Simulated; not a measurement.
# Mo2H5: what a guessed cell relaxes into, part 3 of 3

The task: take a trial cell of Mo2H5 to zero force and stress.

DFT PBE, scalar-relativistic, plane waves, PAW. Earlier steps stand in the parts before.

**7. Variant: xc r2scan, ecutwfc left out**

The input, input.yaml:

```yaml
crystal:
  lattice:
    - [0.0, 2.9115552278, 2.9115552278]
    - [2.9115552278, 0.0, 2.9115552278]
    - [2.9115552278, 2.9115552278, 0.0]
  atoms:
    - { symbol: H, position: [0.1159371492, 0.6280209503, 0.6280209503] }
    - { symbol: H, position: [0.6280209503, 0.1159371492, 0.6280209503] }
    - { symbol: H, position: [0.6280209503, 0.6280209503, 0.1159371492] }
    - { symbol: H, position: [0.6280209503, 0.6280209503, 0.6280209503] }
    - { symbol: H, position: [0.5, 0.5, 0.5] }
    - { symbol: Mo, position: [0.0, 0.0, 0.0] }
    - { symbol: Mo, position: [0.25, 0.25, 0.25] }
kpoints:
  mp_grid: { grid: [12, 12, 12] }
hamiltonian:
  xc: r2scan
scf:
  occupations: { method: gaussian, width: 0.1 }
output:
  forces: true
  eigenvalues: true
  stress: true
```

The run is started by

```console
$ dft run input.yaml --threads 1 --pin off --max-ram 2560MiB --backend cpu --events-out ev --progress --plain --runs-dir out
```

What it wrote (excerpt; [...] marks lines left out):

```text
Warning: RAYON_NUM_THREADS=1 ignored (pool sized by the plan → 1); use --threads N
[...]
Pseudopotentials: kind: paw
Pseudopotential: H, paw, valence charge 1, recommended cutoff 500 eV (meta_gga), H.paw
Pseudopotential: Mo, paw, valence charge 14, recommended cutoff 500 eV (meta_gga), Mo.paw
Functional definition: r2SCAN
[...]
Crystal: 7 atoms, lattice volume = 49.363 Å³
[...]
  atom   4  H     -0.04146878    -0.04146878    -0.04146878
  atom   5  H     -0.00000000     0.00000000     0.00000000
  atom   6  Mo    -0.00000000     0.00000000    -0.00000000
  atom   7  Mo     0.00000000    -0.00000000    -0.00000000
[...]
--- Stress (GPa, compression-positive) ---
       -2.177670       0.000000       0.000000
        0.000000      -2.177670      -0.000000
        0.000000      -0.000000      -2.177670
  P = ⅓ Tr σ = -2.1777 GPa (-21.777 kbar)
--- Band table (eV; the first three rows and the last of 72) ---
[... band rows left out ...]
[...]
```

Run time: 18 s. Hardware: 1 thread of Arm Neoverse V2, shared host; peak memory 0.5 GiB.

```csv
run,ending,energy change,pressure (GPa),gap (eV),force (eV/Å),cycles,time
step 6,converged,-,0.0,0.00,0.00,-,32 s
variant,converged,not comparable,-2.2,0.00,0.07,8,18 s
```

After a change of functional the difference of the totals has no physical meaning; the pressure goes from 0.0 to -2.2 GPa and the largest force goes from 0.00 to 0.07 eV/Å. The cutoff changed too.

**8. Results**

What follows sums up all 3 parts. Changes of volume or cell count from the first structure of part 1.

```
                                                              quantity                                                                      value
                                symmetry at the end (tolerance 0.05 Å)                                                space group F-43m (No. 216)
                                                     conventional cell  a = 5.823 Å, b = 5.823 Å, c = 5.823 Å, α = 90.00°, β = 90.00°, γ = 90.00°
                                                                volume                                                               7.05 Å³/atom
energy over the elements (uncorrected; H, N, O, F and Cl as molecules)                                                              +0.89 eV/atom
                                                       gap on the mesh                                                               none (metal)
```

The space group F-43m (No. 216) is kept, and the volume per atom shrinks by 29.9 % from the first guess. The formation energy is positive, so the separate elements lie lower. No finished test with a distortion of lower symmetry is shown, so the end may be a saddle point. Other magnetic orders were not searched.
